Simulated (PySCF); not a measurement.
# 3,3-dimethylbutylamine (C6H15N): runs on many settings, part 3 of 4

PySCF 2.14.0. Atoms count from 0. Earlier steps stand in the parts before.

### Step 5. J couplings: PBE0/MINI

The job: settings as JSON, then the geometry in Å.

```
{"job": {"kind": "j", "xc": "PBE0", "basis": "MINI", "scf": {"conv": 1e-11}}, "charge": 0, "multiplicity": 1}
C     -1.236527    -1.631678     0.444729
C     -0.713548    -0.246588     0.046968
C     -1.063646     0.749444     1.154688
C     -1.393698     0.181600    -1.255264
C      0.810528    -0.355574    -0.136153
C      1.539183     0.934258    -0.540109
N      2.975249     0.771261    -0.699085
H     -1.009608    -2.363910    -0.327245
H     -2.314785    -1.606946     0.584512
H     -0.779540    -1.961840     1.375178
H     -0.546824     0.496436     2.077820
H     -2.134231     0.730186     1.347082
H     -0.790775     1.762441     0.871247
H     -1.115140    -0.481396    -2.071517
H     -1.119192     1.197926    -1.524945
H     -2.474815     0.144155    -1.139811
H      1.012733    -1.114077    -0.899738
H      1.246176    -0.713384     0.802698
H      1.152401     1.304509    -1.492034
H      1.388007     1.707093     0.216661
H      3.387121     0.443790     0.169360
H      3.170519     0.071680    -1.408638
```

Level: PBE0/MINI indirect spin-spin coupling, non-relativistic, gas phase.

What it wrote:

```text
final grid: 158824 points
cycle   1  E = -289.6576558608  dE =  9.073e-01  |g| = 3.454e-01  |ddm| = 6.432e+00
cycle   2  E = -289.6724599874  dE = -1.480e-02  |g| = 2.852e-01  |ddm| = 1.028e+00
cycle   3  E = -289.6982044532  dE = -2.574e-02  |g| = 1.609e-02  |ddm| = 4.638e-01
cycle   4  E = -289.6982620216  dE = -5.757e-05  |g| = 9.263e-03  |ddm| = 4.097e-02
cycle   5  E = -289.6982900080  dE = -2.799e-05  |g| = 6.082e-04  |ddm| = 1.683e-02
cycle   6  E = -289.6982901133  dE = -1.052e-07  |g| = 2.704e-04  |ddm| = 1.500e-03
cycle   7  E = -289.6982901378  dE = -2.450e-08  |g| = 2.584e-05  |ddm| = 5.213e-04
cycle   8  E = -289.6982901380  dE = -2.567e-10  |g| = 5.025e-06  |ddm| = 6.165e-05
cycle   9  E = -289.6982901380  dE = -7.276e-12  |g| = 1.974e-06  |ddm| = 1.258e-05
converged SCF energy = -289.6982901380

Indirect spin-spin couplings (Hz)
  i      j    bonds     total        FC       PSO       DSO        SD
  0 C    1 C    1     23.621    24.233    -0.870     0.258         -
  0 C    2 C    2     -0.722    -0.608    -0.130     0.016         -
  0 C    3 C    2     -0.722    -0.608    -0.130     0.016         -
  0 C    4 C    2     -0.628    -0.544    -0.123     0.038         -
  0 C    5 C    3      1.892     1.937     0.005    -0.050         -
  0 C    7 H    1     72.618    71.654     0.010     0.955         -
  0 C    8 H    1     72.594    71.633     0.012     0.949         -
  0 C    9 H    1     72.619    71.655     0.010     0.954         -
  0 C   10 H    3      0.649     0.665    -0.046     0.029         -
  0 C   11 H    3      1.193     1.164    -0.050     0.079         -
  0 C   12 H    3      4.523     4.883     0.050    -0.410         -
  0 C   13 H    3      0.647     0.664    -0.046     0.030         -
  0 C   14 H    3      4.524     4.884     0.050    -0.410         -
  0 C   15 H    3      1.196     1.167    -0.050     0.079         -
  0 C   16 H    3      0.990     0.923    -0.061     0.127         -
  0 C   17 H    3      0.987     0.921    -0.061     0.127         -
  0 C   18 H    4     -0.353    -0.177     0.045    -0.221         -
  0 C   19 H    4     -0.352    -0.176     0.045    -0.221         -
  1 C    2 C    1     23.809    24.443    -0.897     0.263         -
  1 C    3 C    1     23.809    24.443    -0.898     0.263         -
  1 C    4 C    1     22.935    23.563    -0.925     0.297         -
  1 C    5 C    2     -1.087    -1.082    -0.059     0.054         -
  1 C    6 N    3      0.285     0.264     0.032     0.018    -0.028
  1 C    7 H    2     -2.961    -2.988    -0.022     0.050         -
  1 C    8 H    2     -2.969    -2.992    -0.022     0.045         -
  1 C    9 H    2     -2.961    -2.989    -0.022     0.050         -
  1 C   10 H    2     -3.033    -3.066    -0.028     0.062         -
  1 C   11 H    2     -3.112    -3.146    -0.027     0.060         -
  1 C   12 H    2     -3.057    -3.098    -0.028     0.069         -
  1 C   13 H    2     -3.033    -3.066    -0.029     0.062         -
  1 C   14 H    2     -3.056    -3.097    -0.028     0.069         -
  1 C   15 H    2     -3.110    -3.143    -0.027     0.060         -
  1 C   16 H    2     -3.124    -3.246    -0.033     0.155         -
  1 C   17 H    2     -3.121    -3.243    -0.033     0.155         -
  1 C   18 H    3      0.502     0.389    -0.026     0.139         -
  1 C   19 H    3      0.500     0.387    -0.026     0.138         -
  1 C   20 H    4     -0.362    -0.244     0.033    -0.151         -
  1 C   21 H    4     -0.362    -0.244     0.033    -0.151         -
  2 C    3 C    2     -0.434    -0.328    -0.123     0.017         -
  2 C    4 C    2     -0.745    -0.671    -0.106     0.033         -
  2 C    5 C    3      0.761     0.770    -0.040     0.031         -
  2 C    7 H    3      4.401     4.770     0.047    -0.416         -
  2 C    8 H    3      0.906     0.902    -0.047     0.051         -
  2 C    9 H    3      0.817     0.812    -0.049     0.054         -
  2 C   10 H    1     72.421    71.415     0.029     0.977         -
  2 C   11 H    1     72.856    71.866     0.028     0.962         -
  2 C   12 H    1     73.136    72.124     0.022     0.990         -
  2 C   13 H    3      4.325     4.682     0.054    -0.411         -
  2 C   14 H    3      1.064     1.026    -0.046     0.083         -
  2 C   15 H    3      0.615     0.621    -0.042     0.036         -
  2 C   16 H    3      3.485     3.819     0.056    -0.390         -
  2 C   17 H    3      0.825     0.768    -0.036     0.092         -
  2 C   19 H    4      0.165    -0.088    -0.055     0.309         -
  3 C    4 C    2     -0.745    -0.671    -0.106     0.033         -
  3 C    5 C    3      0.762     0.771    -0.040     0.031         -
  3 C    7 H    3      0.808     0.804    -0.049     0.053         -
  3 C    8 H    3      0.917     0.912    -0.047     0.053         -
  3 C    9 H    3      4.403     4.771     0.047    -0.416         -
  3 C   10 H    3      4.325     4.682     0.054    -0.411         -
  3 C   11 H    3      0.616     0.622    -0.042     0.036         -
  3 C   12 H    3      1.064     1.027    -0.046     0.083         -
  3 C   13 H    1     72.423    71.417     0.029     0.977         -
  3 C   14 H    1     73.143    72.131     0.022     0.990         -
  3 C   15 H    1     72.850    71.860     0.028     0.962         -
  3 C   16 H    3      0.826     0.769    -0.036     0.093         -
  3 C   17 H    3      3.485     3.819     0.056    -0.390         -
  3 C   18 H    4      0.166    -0.089    -0.055     0.310         -
  4 C    5 C    1     19.889    20.648    -1.011     0.252         -
  4 C    6 N    2      1.213     0.820     0.382    -0.003     0.015
  4 C    7 H    3      0.957     0.871    -0.045     0.131         -
  4 C    8 H    3      4.258     4.573     0.050    -0.365         -
  4 C    9 H    3      0.946     0.861    -0.044     0.130         -
  4 C   10 H    3      1.044     0.939    -0.039     0.144         -
  4 C   11 H    3      3.787     4.091     0.060    -0.364         -
  4 C   12 H    3      0.499     0.490    -0.045     0.054         -
  4 C   13 H    3      1.045     0.940    -0.040     0.144         -
  4 C   14 H    3      0.498     0.490    -0.045     0.054         -
  4 C   15 H    3      3.785     4.090     0.059    -0.364         -
  4 C   16 H    1     73.571    72.341    -0.022     1.252         -
  4 C   17 H    1     73.588    72.358    -0.022     1.252         -
  4 C   18 H    2     -2.276    -2.219    -0.078     0.021         -
  4 C   19 H    2     -2.276    -2.219    -0.078     0.020         -
  4 C   20 H    3     -0.099    -0.134    -0.029     0.064         -
  4 C   21 H    3     -0.097    -0.132    -0.029     0.064         -
  5 C    6 N    1     -2.016    -2.228     0.755    -0.087    -0.455
  5 C    7 H    4     -0.209    -0.072     0.029    -0.166         -
  5 C    8 H    4      0.614     0.824     0.062    -0.272         -
  5 C    9 H    4     -0.210    -0.073     0.029    -0.167         -
  5 C   12 H    4      0.254    -0.050    -0.015     0.319         -
  5 C   14 H    4      0.255    -0.048    -0.015     0.319         -
  5 C   16 H    2     -3.625    -3.590    -0.080     0.046         -
  5 C   17 H    2     -3.622    -3.587    -0.080     0.045         -
  5 C   18 H    1     77.909    76.686     0.021     1.202         -
  5 C   19 H    1     77.892    76.669     0.021     1.202         -
  5 C   20 H    2     -2.853    -2.353    -0.214    -0.286         -
  5 C   21 H    2     -2.853    -2.352    -0.214    -0.286         -
  6 N   16 H    3     -0.150    -0.385     0.215    -0.009     0.030
  6 N   17 H    3     -0.148    -0.383     0.215    -0.009     0.030
  6 N   18 H    2     -0.481    -0.494    -0.054     0.041     0.025
  6 N   19 H    2     -0.475    -0.487    -0.054     0.041     0.025
  6 N   20 H    1    -26.934   -25.777    -0.783    -0.436     0.061
  6 N   21 H    1    -26.932   -25.775    -0.782    -0.436     0.061
  7 H    8 H    2     -9.149    -7.876     0.542    -1.815         -
  7 H    9 H    2     -9.086    -7.818     0.539    -1.808         -
  7 H   10 H    4     -1.333    -0.205     0.298    -1.426         -
  7 H   11 H    4     -1.276    -0.148     0.297    -1.424         -
  7 H   13 H    4      0.723    -0.251    -0.357     1.331         -
  7 H   14 H    4     -1.330    -0.187     0.302    -1.444         -
  7 H   15 H    4     -0.369    -0.099     0.007    -0.278         -
  7 H   16 H    4      0.949    -0.382    -0.455     1.787         -
  7 H   17 H    4     -0.280    -0.096    -0.016    -0.168         -
  7 H   18 H    5     -0.406     0.008     0.138    -0.552         -
  7 H   19 H    5     -0.803     0.006     0.272    -1.081         -
  7 H   20 H    6     -0.343    -0.003     0.101    -0.441         -
  8 H    9 H    2     -9.147    -7.873     0.543    -1.816         -
  8 H   10 H    4     -0.523    -0.088     0.060    -0.494         -
  8 H   11 H    4      0.788    -0.362    -0.396     1.545         -
  8 H   12 H    4     -1.259    -0.188     0.278    -1.349         -
  8 H   13 H    4     -0.518    -0.088     0.058    -0.488         -
  8 H   14 H    4     -1.258    -0.187     0.278    -1.349         -
  8 H   15 H    4      0.788    -0.365    -0.397     1.551         -
  8 H   16 H    4     -1.198    -0.161     0.271    -1.308         -
  8 H   17 H    4     -1.199    -0.161     0.272    -1.311         -
  8 H   18 H    5     -0.792    -0.058     0.252    -0.987         -
  8 H   19 H    5     -0.793    -0.058     0.252    -0.988         -
  8 H   20 H    6     -0.641    -0.021     0.190    -0.809         -
  8 H   21 H    6     -0.640    -0.021     0.189    -0.808         -
  9 H   10 H    4      0.724    -0.253    -0.357     1.334         -
  9 H   11 H    4     -0.365    -0.098     0.006    -0.272         -
  9 H   12 H    4     -1.328    -0.186     0.302    -1.444         -
  9 H   13 H    4     -1.334    -0.205     0.298    -1.428         -
  9 H   15 H    4     -1.274    -0.148     0.296    -1.422         -
  9 H   16 H    4     -0.285    -0.096    -0.014    -0.174         -
  9 H   17 H    4      0.949    -0.377    -0.454     1.781         -
  9 H   18 H    5     -0.803     0.007     0.272    -1.081         -
  9 H   19 H    5     -0.406     0.008     0.138    -0.552         -
  9 H   21 H    6     -0.344    -0.003     0.101    -0.442         -
 10 H   11 H    2     -9.156    -7.919     0.537    -1.773         -
 10 H   12 H    2     -8.959    -7.760     0.523    -1.722         -
 10 H   14 H    4     -1.252    -0.168     0.279    -1.364         -
 10 H   15 H    4     -1.343    -0.202     0.307    -1.449         -
 10 H   16 H    4     -1.210    -0.181     0.292    -1.322         -
 10 H   17 H    4      0.964    -0.303    -0.435     1.702         -
 10 H   18 H    5     -0.725     0.015     0.196    -0.936         -
 10 H   19 H    5      0.713     0.010    -0.260     0.962         -
 10 H   21 H    6     -0.674    -0.007     0.170    -0.837         -
 11 H   12 H    2     -9.283    -8.088     0.524    -1.719         -
 11 H   13 H    4     -1.343    -0.201     0.307    -1.449         -
 11 H   14 H    4     -0.419    -0.095     0.023    -0.347         -
 11 H   15 H    4      0.691    -0.250    -0.347     1.288         -
 11 H   16 H    4     -0.440     0.824     0.403    -1.668         -
 11 H   17 H    4     -1.215    -0.239     0.270    -1.246         -
 11 H   18 H    5     -0.693     0.011     0.203    -0.907         -
 11 H   19 H    5     -0.703    -0.131     0.152    -0.724         -
 11 H   20 H    6     -0.659    -0.001     0.193    -0.851         -
 11 H   21 H    6     -0.798     0.026     0.238    -1.062         -
 12 H   13 H    4     -1.252    -0.168     0.279    -1.364         -
 12 H   14 H    4      0.853    -0.361    -0.436     1.649         -
 12 H   15 H    4     -0.419    -0.095     0.023    -0.348         -
 12 H   16 H    4     -1.422    -0.282     0.327    -1.468         -
 12 H   17 H    4     -0.525    -0.105     0.072    -0.492         -
 12 H   18 H    5      0.551     0.029    -0.192     0.714         -
 12 H   19 H    5      1.385    -0.787    -0.585     2.757         -
 12 H   20 H    6     -0.236     0.001     0.072    -0.309         -
 12 H   21 H    6     -0.733    -0.033     0.189    -0.889         -
 13 H   14 H    2     -8.955    -7.755     0.523    -1.723         -
 13 H   15 H    2     -9.158    -7.924     0.537    -1.772         -
 13 H   16 H    4      0.965    -0.303    -0.435     1.704         -
 13 H   17 H    4     -1.210    -0.181     0.292    -1.322         -
 13 H   18 H    5      0.713     0.010    -0.260     0.963         -
 13 H   19 H    5     -0.725     0.015     0.196    -0.937         -
 13 H   20 H    6     -0.674    -0.007     0.170    -0.837         -
 14 H   15 H    2     -9.286    -8.092     0.524    -1.718         -
 14 H   16 H    4     -0.525    -0.105     0.072    -0.492         -
 14 H   17 H    4     -1.422    -0.282     0.327    -1.468         -
 14 H   18 H    5      1.385    -0.790    -0.586     2.761         -
 14 H   19 H    5      0.549     0.029    -0.191     0.711         -
 14 H   20 H    6     -0.733    -0.033     0.189    -0.890         -
 14 H   21 H    6     -0.236     0.001     0.072    -0.309         -
 15 H   16 H    4     -1.215    -0.239     0.270    -1.245         -
 15 H   17 H    4     -0.440     0.824     0.403    -1.668         -
 15 H   18 H    5     -0.703    -0.131     0.152    -0.724         -
 15 H   19 H    5     -0.694     0.011     0.203    -0.908         -
 15 H   20 H    6     -0.798     0.026     0.238    -1.062         -
 15 H   21 H    6     -0.659    -0.001     0.193    -0.851         -
 16 H   17 H    2     -8.781    -8.110     0.368    -1.040         -
 16 H   18 H    3      1.567     1.564    -0.068     0.071         -
 16 H   19 H    3      5.487     7.367     0.468    -2.348         -
 16 H   20 H    4     -0.511    -0.081    -0.009    -0.420         -
 16 H   21 H    4      1.146    -0.047    -0.437     1.630         -
 17 H   18 H    3      5.486     7.366     0.468    -2.348         -
 17 H   19 H    3      1.569     1.567    -0.068     0.070         -
 17 H   20 H    4      1.146    -0.046    -0.436     1.628         -
 17 H   21 H    4     -0.510    -0.081    -0.009    -0.420         -
 18 H   19 H    2     -9.204    -8.319     0.419    -1.304         -
 18 H   20 H    3      4.943     7.732     0.552    -3.340         -
 18 H   21 H    3      0.546     0.857     0.082    -0.393         -
 19 H   20 H    3      0.551     0.859     0.081    -0.389         -
 19 H   21 H    3      4.939     7.728     0.552    -3.341         -
 20 H   21 H    2     -7.253    -5.269     1.522    -3.506         -
```

It took 16 s on 1 thread of Arm Neoverse N1, shared host; peak memory 0.49 GiB.

This basis has no tight s functions, so the Fermi-contact terms are rough.

This run: J(C5,H18) 77.9 Hz, J(C4,H16) 73.6 Hz, J(C0,H7) 72.7 Hz (means over like pairs).

(Part 3 of 4 ends here.)
